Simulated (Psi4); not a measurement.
# CAM-B3LYP/cc-pVDZ run of C2H4BrCl (SMILES CC(Cl)Br)

What is the vertical ionisation energy of C2H4BrCl at CAM-B3LYP/cc-pVDZ? 

The results are computed with Psi4 1.11.

2 further runs of the same task are left out: 2 set aside as unsound or not needed.

### 1 The molecule

The species is C2H4BrCl (8 atoms), meant as a singlet with charge 0. As SMILES, `CC(Cl)Br`. The coordinates come from a PBE0-D4/def2-TZVP relaxation.

Bond lengths: C1–C2 1.503 Å, C2–Cl3 1.770 Å, C2–Br4 1.948 Å, C1–H5 1.090 Å, C1–H6 1.091 Å, C1–H7 1.092 Å, C2–H8 1.086 Å. Some angles: C1–C2–Cl3 111.2°, C1–C2–Br4 110.6°, Cl3–C2–Br4 110.6°, C1–C2–H8 112.9°, Cl3–C2–H8 106.6°, Br4–C2–H8 104.7°, C2–C1–H5 110.7°, C2–C1–H6 109.8°, C2–C1–H7 109.4°, H5–C1–H6 109.0°.

### 2 A single-point energy at CAM-B3LYP/cc-pVDZ

job.py

```python
import psi4

psi4.set_memory('1600 MB')
psi4.set_num_threads(1)
psi4.core.set_output_file('psi4.out', False)

geom = psi4.geometry("""
C      0.165300     0.812500     0.022800
C     -0.091600    -0.665200     0.116100
Cl     1.308100    -1.595600    -0.439400
Br    -1.682700    -1.150500    -0.897800
H      0.352400     1.105700    -1.010200
H     -0.699500     1.363100     0.396600
H      1.039500     1.067300     0.626000
H     -0.299600    -0.994300     1.130100
units angstrom
symmetry c1
no_reorient
no_com
""")

psi4.set_options(dict(puream=True, e_convergence=1e-09, d_convergence=1e-08, scf_type='pk', dft_radial_points=99, dft_spherical_points=590))

energy_value, wavefunction = psi4.energy("cam-b3lyp/cc-pVDZ", molecule=geom, return_wfn=True)
print(f'total energy {energy_value:.8f} hartree = {energy_value * 27.211386:.5f} eV')
```

On the command line:

```bash
$ python job.py
```

psi4.out, shortened:

```text
[...]
  Running in c1 symmetry.
[...]
  Nuclear repulsion =  318.354949500093767
[...]
  Multiplicity = 1
[...]
  Nalpha       = 34
  Nbeta        = 34
[...]
    Number of basis functions: 93
[...]
   @RKS iter   1: -3112.83739281483031   -1.44075e+00   7.54797e-03 DIIS/ADIIS
[...]
   @RKS iter  12: -3113.04092647214929   -3.63798e-12   3.63483e-09 DIIS
[...]
    Orbital Energies [Eh]
    ---------------------
    Doubly Occupied:
       1A   -482.941669     2A   -101.615934     3A    -62.587771
       4A    -56.406630     5A    -56.403069     6A    -56.403014
       7A    -10.376763     8A    -10.280624     9A     -9.535514
      10A     -8.779633    11A     -7.299387    12A     -7.289166
      13A     -7.288899    14A     -6.611878    15A     -6.598539
      16A     -6.598333    17A     -2.723967    18A     -2.720216
      19A     -2.720052    20A     -2.709478    21A     -2.709477
      22A     -0.978570    23A     -0.873688    24A     -0.823614
      25A     -0.689238    26A     -0.559674    27A     -0.532069
      28A     -0.504017    29A     -0.458388    30A     -0.445033
      31A     -0.378024    32A     -0.374522    33A     -0.346613
      34A     -0.342996
[...]
  @RKS Final Energy: -3113.04092647214929
   => Energetics <=
    Nuclear Repulsion Energy =            318.3549495000937668
    One-Electron Energy =               -4956.6318011796402061
    Two-Electron Energy =                1627.2513432822715913
    DFT Exchange-Correlation Energy =    -102.0154180748734944
    Empirical Dispersion Energy =           0.0000000000000000
    VV10 Nonlocal Energy =                  0.0000000000000000
    Total Energy =                      -3113.0409264721488398
[...]
 Multipole Moments:
 ------------------------------------------------------------------------------------
     Multipole            Electronic (a.u.)      Nuclear  (a.u.)        Total (a.u.)
 ------------------------------------------------------------------------------------
 L = 1.  Multiply by 2.5417464519 to convert [e a0] to [Debye]
 Dipole X            :         67.7356234          -67.6933913            0.0422321
 Dipole Y            :        121.4765000         -120.8803000            0.5961999
 Dipole Z            :         70.2683759          -69.7628304            0.5055455
 Magnitude           :                                                    0.7828245
[...]
```

On the terminal:

```text
total energy -3113.04092647 hartree = -84710.15828 eV
```

Wall time 85 s (1 thread of Intel Xeon at 2.70GHz, shared host); peak memory 1.2 GiB.

### 3 The doublet cation: energy and gradient at UCAM-B3LYP/cc-pVDZ

c2h4brcl.inp

```
memory 1600 MB

molecule {
  1 2
  C      0.31237173     1.53540248     0.04308576
  C     -0.17309891    -1.25704582     0.21939720
  Cl     2.47195074    -3.01524700    -0.83034566
  Br    -3.17984215    -2.17412991    -1.69659611
  H      0.66593949     2.08947018    -1.90900133
  H     -1.32186342     2.57588568     0.74946538
  H      1.96437031     2.01690469     1.18296855
  H     -0.56616195    -1.87895469     2.13557949
  units au
  symmetry c1
}

set {
  basis                cc-pVDZ
  reference            uks
  puream               true
  e_convergence        1e-09
  d_convergence        1e-08
  scf_type             pk
  dft_radial_points    99
  dft_spherical_points 590
  maxiter              100
}

energy_value, wavefunction = gradient('cam-b3lyp', return_wfn=True)
print_variables()
```

On the command line:

```bash
$ psi4 -i c2h4brcl.inp -o c2h4brcl.out -n 1
```

c2h4brcl.out, shortened:

```text
[...]
  Running in c1 symmetry.
[...]
  Nuclear repulsion =  318.354949803344539
[...]
  Multiplicity = 2
[...]
  Nalpha       = 34
  Nbeta        = 33
[...]
    Number of basis functions: 93
[...]
   @UKS iter   1: -3112.43924399219804   -1.04260e+00   7.49470e-03 DIIS/ADIIS
[...]
   @UKS iter  30: -3112.65269638084646   -1.14596e-10   8.00772e-09 DIIS
[...]
   @S^2 Observed:                7.551804161E-01
[...]
  @UKS Final Energy: -3112.65269638084646
   => Energetics <=
    Nuclear Repulsion Energy =            318.3549498033445389
    One-Electron Energy =               -4938.5546618855360066
    Two-Electron Energy =                1609.3471610222281925
    DFT Exchange-Correlation Energy =    -101.8001453208829616
    Empirical Dispersion Energy =           0.0000000000000000
    VV10 Nonlocal Energy =                  0.0000000000000000
    Total Energy =                      -3112.6526963808464643
[...]
 Multipole Moments:
 ------------------------------------------------------------------------------------
     Multipole            Electronic (a.u.)      Nuclear  (a.u.)        Total (a.u.)
 ------------------------------------------------------------------------------------
 L = 1.  Multiply by 2.5417464519 to convert [e a0] to [Debye]
 Dipole X            :         -9.8978770            9.9704151            0.0725381
 Dipole Y            :         -7.3167498            7.9326166            0.6158668
 Dipole Z            :         -5.2019759            5.7524127            0.5504368
 Magnitude           :                                                    0.8291769
[...]
  -Total Gradient:
     Atom            X                  Y                   Z
    ------   -----------------  -----------------  -----------------
       1        0.006320916493     0.002710350694     0.007319797296
       2       -0.019824242967    -0.020460693265    -0.022448482047
       3        0.013415200513     0.008386901646     0.011464900120
       4       -0.001990466118     0.011881856255     0.011912079496
       5       -0.001977018458    -0.002679579242     0.005439624256
       6        0.004170512762    -0.004445270713    -0.003887982900
       7       -0.003992047126     0.000376552155    -0.004871960787
       8        0.003870122998     0.004234120095    -0.004923766248
[...]
```

Run time: 5.4 min. Hardware: 1 thread of Intel Xeon at 2.70GHz, shared host; peak memory 1.2 GiB.

### 4 What came out

At CAM-B3LYP/cc-pVDZ:

| quantity | value |
| --- | --- |
| singlet C2H4BrCl: total energy | -3113.04093 Eh |
| singlet C2H4BrCl: dipole moment | 1.99 D |
| singlet C2H4BrCl: HOMO energy | -9.33 eV |
| singlet C2H4BrCl: LUMO energy | 0.87 eV |
| singlet C2H4BrCl: HOMO–LUMO gap | 10.21 eV |
| doublet cation: total energy | -3112.65270 Eh |
| doublet cation: HOMO energy (highest over α and β) | -15.98 eV |
| doublet cation: LUMO energy (lowest over α and β) | -11.78 eV |
| doublet cation: ⟨S²⟩ | 0.755 |
| doublet cation: largest force on an atom | 1.865 eV/Å |
| vertical ionisation energy (to the doublet cation) | 10.564 eV |

The vertical ionisation energy comes to 10.56 eV (1019 kJ/mol). −ε(HOMO) before ionisation, 9.33 eV, is 1.23 eV below this ionisation energy.
